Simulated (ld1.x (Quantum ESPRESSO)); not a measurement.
**Tb: generating and testing an ultrasoft potential**

Do these settings give a usable potential? It is generated, then checked for transferability, scattering, ghosts and hardness.

Method: ld1.x (Quantum ESPRESSO) 7.5, PBEsol, scalar-relativistic.

**1. The design**

The settings as typed:

```json
{
  "element": "terbium (Tb, Z = 65)",
  "type": "ultrasoft",
  "frozen core": "[Kr] 4d10",
  "valence charge": "19",
  "reference configuration": "4f8 5s2 5p6 5d1 6s2 6p0",
  "partial waves": "5s (bound): rcut 1.70, rcutus 2.20 bohr; 6s (bound): rcut 1.70, rcutus 2.20 bohr; 5p (bound): rcut 2.50, rcutus 2.95 bohr; 6p (bound, empty): rcut 2.50, rcutus 2.95 bohr; 5d (bound): rcut 1.55, rcutus 1.95 bohr; 5d channel at 0.75 Ry: rcut 1.55, rcutus 1.95 bohr; 4f (bound): rcut 1.10, rcutus 1.50 bohr; 4f channel at 0.25 Ry: rcut 1.10, rcutus 1.50 bohr",
  "local potential": "all-electron potential smoothed inside 2.35 bohr (lloc = -2)",
  "core correction": "not asked for",
  "augmentation charge": "PSQ, radius 0.80 bohr"
}
```

The nodes and maxima of the atom's own shells, from an earlier all-electron run, set the scale for the radii.

All-electron outer shells of the reference configuration (PBEsol, scalar-relativistic, ld1.x):

```
shell  level (eV)  outermost node (bohr)  outermost maximum (bohr)
   4p     -287.26                   0.28                      0.53
   4d     -153.75                   0.26                      0.55
   5s      -51.30                   0.64                      1.18
   5p      -27.90                   0.69                      1.33
   4f       -9.00                      –                      0.55
   6s       -4.22                   1.57                      3.32
   5d       -2.44                   0.77                      1.94
   6p       -1.31                   1.89                      4.48
```

**2. Generation**

Contents of Tb.in:

```
 &input
   title='Tb', zed=65., rel=1, dft='PBESOL', iswitch=3,
   config='[Xe] 4f8 5d1 6s2 6p0',
   nld=4, rlderiv=3.20, eminld=-6.0, emaxld=5.0, deld=0.02
 /
 &inputp
   pseudotype=3, tm=.true., lloc=-2, rcloc=2.35,
   nlcc=.false.,
   which_augfun='PSQ', rmatch_augfun=0.80,
   file_pseudopw='Tb.UPF', file_wfcaegen='ae.wfc', file_wfcncgen='nc.wfc', file_beta='beta', file_chi='chi', file_wfcusgen='us.wfc'
 /
8
5S  1  0   2.00   0.00  1.70  2.20  0.0
6S  2  0   2.00   0.00  1.70  2.20  0.0
5P  2  1   6.00   0.00  2.50  2.95  0.0
6P  3  1   0.00   0.00  2.50  2.95  0.0
5D  3  2   1.00   0.00  1.55  1.95  0.0
5D  3  2   0.00   0.75  1.55  1.95  0.0
4F  4  3   8.00   0.00  1.10  1.50  0.0
4F  4  3   0.00   0.25  1.10  1.50  0.0
 &test
   configts(1)='4f8 5s2 5p6 5d1 6s2 6p0'
 /
```

The run is started by

```sh
$ ld1.x < Tb.in > Tb.out
```

What the program wrote to Tb.out (without the banner and most projector matrices):

```text
     Program LD1 v.7.5
     --------------------------- All-electron run ----------------------------

     Tb
     scalar relativistic calculation

     atomic number is 65.00
     dft =PBESOL   lsd =0 sic =0 latt =0  beta=0.20 tr2=1.0E-14
     Exchange-correlation= PBESOL
                           (   1   4  10   8   0   0   0)
     mesh =1263 r(mesh) =  99.54529 a.u. xmin = -7.00 dx = 0.01250
     1 Ry =  13.60569312 eV, c = 137.03599908

     n l     nl                  e(Ry)          e(Ha)          e(eV)
     1 0     1S 1( 2.00)     -3810.7064     -1905.3532    -51847.3021
     2 0     2S 1( 2.00)      -632.1449      -316.0725     -8600.7702
     2 1     2P 1( 6.00)      -561.8107      -280.9053     -7643.8234
     3 0     3S 1( 2.00)      -140.6434       -70.3217     -1913.5508
     3 1     3P 1( 6.00)      -118.9577       -59.4789     -1618.5021
     4 0     4S 1( 2.00)       -28.2628       -14.1314      -384.5357
     4 1     4P 1( 6.00)       -21.1129       -10.5564      -287.2554
     3 2     3D 1(10.00)       -90.6944       -45.3472     -1233.9603
     5 0     5S 1( 2.00)        -3.7705        -1.8852       -51.2996
     5 1     5P 1( 6.00)        -2.0507        -1.0254       -27.9012
     4 2     4D 1(10.00)       -11.3007        -5.6504      -153.7542
     4 3     4F 1( 8.00)        -0.6618        -0.3309        -9.0044
     5 2     5D 1( 1.00)        -0.1797        -0.0899        -2.4455
     6 0     6S 1( 2.00)        -0.3099        -0.1549        -4.2161
     6 1     6P 1( 0.00)        -0.0965        -0.0482        -1.3126

     final scf error:  8.0E-15 reached in  31 iterations

     Etot =  -23409.727137 Ry,  -11704.863568 Ha, -318505.563513 eV

     Ekin =   25196.544806 Ry,   12598.272403 Ha,  342816.456387 eV
     Encl =  -57191.309448 Ry,  -28595.654724 Ha, -778127.405647 eV
     Eh   =    9088.163451 Ry,    4544.081726 Ha,  123650.762967 eV
     Exc  =    -503.125946 Ry,    -251.562973 Ha,   -6845.377220 eV

     normalization and overlap integrals

     s(1S/1S) =  1.000000  <r> =   0.0215  <r2> =    0.0006  r(max) =   0.0136
     s(2S/2S) =  1.000000  <r> =   0.0915  <r2> =    0.0099  r(max) =   0.0772
     s(2P/2P) =  1.000000  <r> =   0.0809  <r2> =    0.0080  r(max) =   0.0632
     s(3S/3S) =  1.000000  <r> =   0.2395  <r2> =    0.0655  r(max) =   0.2205
     s(3P/3P) =  1.000000  <r> =   0.2382  <r2> =    0.0657  r(max) =   0.2150
     s(4S/4S) =  1.000000  <r> =   0.5410  <r2> =    0.3303  r(max) =   0.5031
     s(4P/4P) =  1.000000  <r> =   0.5728  <r2> =    0.3732  r(max) =   0.5289
     s(3D/3D) =  1.000000  <r> =   0.2166  <r2> =    0.0551  r(max) =   0.1761
     s(5S/5S) =  1.000000  <r> =   1.3064  <r2> =    1.9206  r(max) =   1.1772
     s(5P/5P) =  1.000000  <r> =   1.5342  <r2> =    2.6775  r(max) =   1.3339
     s(4D/4D) =  1.000000  <r> =   0.6216  <r2> =    0.4482  r(max) =   0.5491
     s(4F/4F) =  1.000000  <r> =   0.8408  <r2> =    0.9338  r(max) =   0.5491
     s(5D/5D) =  1.000000  <r> =   2.8381  <r2> =   10.0238  r(max) =   1.9408
     s(6S/6S) =  1.000000  <r> =   3.9196  <r2> =   17.4610  r(max) =   3.3222
     s(6P/6P) =  1.000000  <r> =   5.5371  <r2> =   35.4839  r(max) =   4.4844

     ------------------------ End of All-electron run ------------------------

     --------------------- Generating US pseudopotential ---------------------

      Generating local potential from pseudized AE potential:
      Matching radius rcloc =   2.3500
      Enforcing V''(0)=0 (lloc=-2)

      Local pseudo, rcloc= 2.341 Estimated cut-off energy=     5.93 Ry
      Wfc-us  5S rcutus= 2.227  Estimated cut-off energy=    11.31 Ry
      Wfc-us  6S rcutus= 2.227  Estimated cut-off energy=    22.93 Ry
      Wfc-us  5P rcutus= 2.932  Estimated cut-off energy=    10.26 Ry
      Wfc-us  6P rcutus= 2.932  Estimated cut-off energy=    19.25 Ry
      Wfc-us  5D rcutus= 1.965  Estimated cut-off energy=    28.73 Ry
      Wfc-us  5D rcutus= 1.965  Estimated cut-off energy=    30.73 Ry
      Wfc-us  4F rcutus= 1.493  Estimated cut-off energy=    71.88 Ry
      Wfc-us  4F rcutus= 1.493  Estimated cut-off energy=   107.82 Ry

     Q pseudized with Bessel functions
     Expected ecutrho=     827.4774 due to l1=  3   l2=  3

     ------------------- End of pseudopotential generation -------------------

     [... the all-electron block is printed once more ...]


     Computing logarithmic derivative in   3.22000
     Computing logarithmic derivative in   3.22000
     Computing the partial wave expansion
     R is outside the sphere for l=    0 j= 0.00
     R is outside the sphere for l=    0 j= 0.00
     R is outside the sphere for l=    1 j= 0.00
     R is outside the sphere for l=    1 j= 0.00
     R is outside the sphere for l=    2 j= 0.00
     R is outside the sphere for l=    2 j= 0.00
     R is outside the sphere for l=    3 j= 0.00
     R is outside the sphere for l=    3 j= 0.00

     ---------------------- Testing the pseudopotential ----------------------

     Tb
     scalar relativistic calculation

     atomic number is 65.00   valence charge is 19.00
     dft =PBESOL   lsd =0 sic =0 latt =0  beta=0.20 tr2=1.0E-14
     mesh =1263 r(mesh) =  99.54529 xmin = -7.00 dx = 0.01250

     n l     nl             e AE (Ry)        e PS (Ry)    De AE-PS (Ry)
     4 3     4F   1( 8.00)       -0.66181       -0.66176       -0.00005
     1 0     5S   1( 2.00)       -3.77045       -3.77041       -0.00004
     2 1     5P   1( 6.00)       -2.05070       -2.05067       -0.00003
     3 2     5D   1( 1.00)       -0.17974       -0.17973       -0.00001
     2 0     6S   1( 2.00)       -0.30987       -0.30987       -0.00001
     3 1     6P   1( 0.00)       -0.09648       -0.09647       -0.00000

     eps = 9.8E-16  iter =  6

     Etot =  -23409.727137 Ry,  -11704.863568 Ha, -318505.563513 eV
     Etotps =  -262.195409 Ry,    -131.097704 Ha,   -3567.350267 eV

     Ekin =      49.668300 Ry,      24.834150 Ha,     675.771653 eV
     Encl =    -514.187427 Ry,    -257.093714 Ha,   -6995.876340 eV
     Ehrt =     244.642570 Ry,     122.321285 Ha,    3328.531732 eV
     Ecxc =     -27.073972 Ry,     -13.536986 Ha,    -368.360151 eV
     Epseu=     -15.244880 Ry,      -7.622440 Ha,    -207.417161 eV

     ---------------------- End of pseudopotential test ----------------------
```

Wall time 2.2 s (1 thread of Neoverse-N1, shared host). (Generation and the later configuration tests together.)

Partial waves on a coarse radial grid (AE all-electron, PS pseudo):

| r (bohr) | 5d AE | 5d PS |
| --- | --- | --- |
| 0.148 | 0.1652 | 0.0022 |
| 0.295 | -0.0866 | 0.0168 |
| 0.443 | -0.2548 | 0.0528 |
| 0.590 | -0.2011 | 0.1129 |
| 0.738 | -0.0422 | 0.1941 |
| 0.885 | 0.1321 | 0.2866 |
| 1.033 | 0.2860 | 0.3800 |
| 1.180 | 0.4062 | 0.4623 |
| 1.328 | 0.4946 | 0.5275 |
| 1.475 | 0.5545 | 0.5723 |
| 1.623 | 0.5920 | 0.5996 |
| 1.770 | 0.6117 | 0.6135 |
| 1.918 | 0.6185 | 0.6185 |
| 2.065 | 0.6155 | 0.6155 |
| 2.213 | 0.6057 | 0.6057 |
| 2.360 | 0.5914 | 0.5914 |
| 2.508 | 0.5739 | 0.5739 |
| 2.655 | 0.5547 | 0.5547 |
| 2.802 | 0.5344 | 0.5344 |
| 2.950 | 0.5134 | 0.5134 |
| 3.098 | 0.4922 | 0.4922 |
| 3.245 | 0.4712 | 0.4712 |
| 3.393 | 0.4502 | 0.4502 |
| 3.540 | 0.4297 | 0.4297 |
| 3.688 | 0.4094 | 0.4094 |
| 3.835 | 0.3898 | 0.3898 |

**3. Configuration tests**

Contents of Tb.test.in:

```
 &input
   title='Tb', zed=65., rel=1, dft='PBESOL', iswitch=2,
   config='[Xe] 4f8 5d1 6s2 6p0'
 /
 &test
   file_pseudo='Tb.UPF', nconf=8,
   configts(1)='4f8 5s2 5p6 5d1 6s2 6p0',
   configts(2)='4f9 5s2 5p6 5d0 6s2 6p0',
   configts(3)='4f9 5s2 5p6 5d0 6s1 6p0',
   configts(4)='4f9 5s2 5p6 5d0 6s0 6p0',
   configts(5)='4f8 5s2 5p6 5d1 6s1 6p0',
   configts(6)='4f9 5s2 5p6 5d0 6s0 6p1',
   configts(7)='4f9 5s2 5p6 5d0.5 6s1.5 6p0',
   configts(8)='4f9 5s2 5p5 5d0 6s2 6p0'
 /
```

The run is started by

```sh
$ ld1.x < Tb.test.in > Tb.test.out
```

Tb.test.out, the pseudopotential blocks:

```text
     ---------------------- Testing the pseudopotential ----------------------

     Tb
     scalar relativistic calculation

     atomic number is 65.00   valence charge is 19.00
     dft =PBESOL   lsd =0 sic =0 latt =0  beta=0.20 tr2=1.0E-14
     mesh =1263 r(mesh) =  99.54529 xmin = -7.00 dx = 0.01250

     n l     nl             e AE (Ry)        e PS (Ry)    De AE-PS (Ry)
     4 3     4F   1( 8.00)       -0.66181       -0.66176       -0.00005
     1 0     5S   1( 2.00)       -3.77045       -3.77041       -0.00004
     2 1     5P   1( 6.00)       -2.05070       -2.05067       -0.00003
     3 2     5D   1( 1.00)       -0.17974       -0.17973       -0.00001
     2 0     6S   1( 2.00)       -0.30987       -0.30987       -0.00001
     3 1     6P   1( 0.00)       -0.09648       -0.09647       -0.00000

     eps = 2.8E-15  iter =  6

     Etot =  -23409.727137 Ry,  -11704.863568 Ha, -318505.563513 eV
     Etotps =  -262.195408 Ry,    -131.097704 Ha,   -3567.350265 eV

     Ekin =      49.668301 Ry,      24.834150 Ha,     675.771656 eV
     Encl =    -514.187427 Ry,    -257.093714 Ha,   -6995.876343 eV
     Ehrt =     244.642570 Ry,     122.321285 Ha,    3328.531734 eV
     Ecxc =     -27.073972 Ry,     -13.536986 Ha,    -368.360151 eV
     Epseu=     -15.244880 Ry,      -7.622440 Ha,    -207.417162 eV

     ---------------------- End of pseudopotential test ----------------------
```

7 tests gave no usable energy difference (4f9 5s2 5p6 5d0 6s2 6p0; 4f9 5s2 5p6 5d0 6s1 6p0; 4f9 5s2 5p6 5d0 6s0 6p0; 4f8 5s2 5p6 5d1 6s1 6p0; others); the test run stopped with "negative rho".

**4. Scattering by logarithmic derivatives**

Taken from the files of the generation run. The phase is arctan(r·u′/u) with u = r·R, unwrapped, with energies in Ry. A pole is an energy at which the radial function vanishes at the test radius. The pseudo phase is shifted by a multiple of π to meet the all-electron one at the reference energy. Levels narrower than the energy grid can be missing from the poles. The last column is the largest difference on the grid between −1 and +1 Ry.

| channel | radius (bohr) | reference (Ry) | poles AE | poles PS | window around the reference with phases within 0.05 rad (Ry) | largest difference near zero (rad) |
| --- | --- | --- | --- | --- | --- | --- |
| s | 3.22 | -0.31 | -3.75, 1.50 | -3.75, 1.50 | below 3.7 | 0.000 |
| p | 3.22 | -0.10 | -1.99, 2.62 | -1.99, 2.37 | below 3.1 | 0.022 |
| d | 3.22 | -0.18 | 0.31, 4.65 | 0.31, 4.64 | the whole range | 0.000 |
| f | 3.22 | -0.66 | -0.65, 2.77 | -0.65, 2.80 | below 4.2 | 0.000 |

Phases (rad) along the scan:

| E (Ry) | p AE | p PS | d AE | d PS |
| --- | --- | --- | --- | --- |
| -6.00 | 1.437 | 1.437 | 1.442 | 1.442 |
| -5.48 | 1.430 | 1.430 | 1.436 | 1.436 |
| -4.96 | 1.421 | 1.421 | 1.429 | 1.429 |
| -4.44 | 1.411 | 1.411 | 1.421 | 1.421 |
| -3.92 | 1.398 | 1.397 | 1.411 | 1.411 |
| -3.40 | 1.380 | 1.379 | 1.398 | 1.398 |
| -2.88 | 1.351 | 1.350 | 1.382 | 1.382 |
| -2.36 | 1.260 | 1.258 | 1.360 | 1.360 |
| -1.84 | -1.703 | -1.703 | 1.326 | 1.326 |
| -1.32 | -1.812 | -1.813 | 1.268 | 1.268 |
| -0.80 | -1.898 | -1.899 | 1.121 | 1.121 |
| -0.28 | -2.059 | -2.059 | -0.139 | -0.139 |
| 0.24 | -2.569 | -2.571 | -1.532 | -1.532 |
| 0.76 | -3.926 | -3.948 | -1.727 | -1.727 |
| 1.28 | -4.436 | -4.455 | -1.894 | -1.894 |
| 1.80 | -4.597 | -4.618 | -2.295 | -2.295 |
| 2.32 | -4.678 | -4.705 | -3.741 | -3.743 |
| 2.84 | -4.734 | -4.773 | -4.387 | -4.387 |
| 3.36 | -4.782 | -4.849 | -4.559 | -4.560 |
| 3.88 | -4.836 | -4.978 | -4.641 | -4.641 |
| 4.40 | -4.911 | -5.406 | -4.692 | -4.693 |
| 4.92 | -5.063 | -7.088 | -4.733 | -4.734 |

**5. Cutoff and ghost test in a Bessel basis**

This step uses the generator's waves and projectors in a separate script. Basis: spherical Bessel functions vanishing at 20 bohr, q² up to the cutoff; potential fixed at the reference.

All-electron valence levels (Ry): 5s -3.7704, 6s -0.3099, 5p -2.0507, 6p -0.0965, 5d -0.1797, 4f -0.6618. The lowest levels of each channel (Ry) by cutoff; the last column sums, over occupied levels, occupation times the distance from the level at 400 Ry. A positive value at high cutoff is not a bound level.

| cutoff (Ry) | s #1 | s #2 | p #1 | p #2 | d #1 | f #1 | Σ f·Δε (mRy) |
| --- | --- | --- | --- | --- | --- | --- | --- |
| 8 | -3.7584 | -0.2864 | -2.0484 | -0.0652 | -0.0959 | 0.0980 | 6247.7 |
| 15 | -3.7700 | -0.3058 | -2.0506 | -0.0954 | -0.1625 | 0.0979 | 6105.2 |
| 25 | -3.7704 | -0.3098 | -2.0507 | -0.0964 | -0.1793 | -0.1476 | 4115.1 |
| 40 | -3.7704 | -0.3099 | -2.0507 | -0.0964 | -0.1797 | -0.5844 | 619.5 |
| 55 | -3.7704 | -0.3099 | -2.0507 | -0.0964 | -0.1797 | -0.6567 | 41.1 |
| 70 | -3.7704 | -0.3099 | -2.0507 | -0.0964 | -0.1798 | -0.6607 | 9.1 |
| 80 | -3.7704 | -0.3099 | -2.0507 | -0.0964 | -0.1798 | -0.6610 | 6.6 |
| 110 | -3.7704 | -0.3099 | -2.0507 | -0.0964 | -0.1798 | -0.6617 | 1.0 |
| 120 | -3.7704 | -0.3099 | -2.0507 | -0.0964 | -0.1798 | -0.6617 | 0.9 |
| 160 | -3.7704 | -0.3099 | -2.0507 | -0.0964 | -0.1798 | -0.6618 | 0.2 |
| 400 | -3.7704 | -0.3099 | -2.0507 | -0.0964 | -0.1798 | -0.6618 | 0.0 |

The sum stays within 10 mRy from 70 Ry and within 1 mRy from 120 Ry. The sum leaves out empty levels, which can need more. Ghost test: no level below the all-electron spectrum of its channel (s, p, d, f tested).

**6. What came out**

| quantity | value |
| --- | --- |
| cutoffs for 10 and 1 mRy, occupied levels | 70 Ry and 120 Ry |
| bound ghosts | none found |
| configuration tests | no usable energy difference |
| largest phase difference near zero energy, channels read | 0.022 rad |
| lowest eigenvalue of the overlap (Bessel basis) | 0.077 (s) |
| density cutoff estimated by the generator | 827 Ry |

In words: The test run broke off, so later configurations gave nothing; no test gave an energy difference. It counts as of middling hardness, with 70 Ry needed at the looser tolerance. The slowest occupied level is 4f: taken alone it needs 80 Ry to come within 1 mRy, against 25 Ry for 5d. No bound ghost shows below the valence levels. Near zero energy the phases of the channels with partial waves agree within 0.022 rad. All of this concerns the isolated atom, not yet a solid.
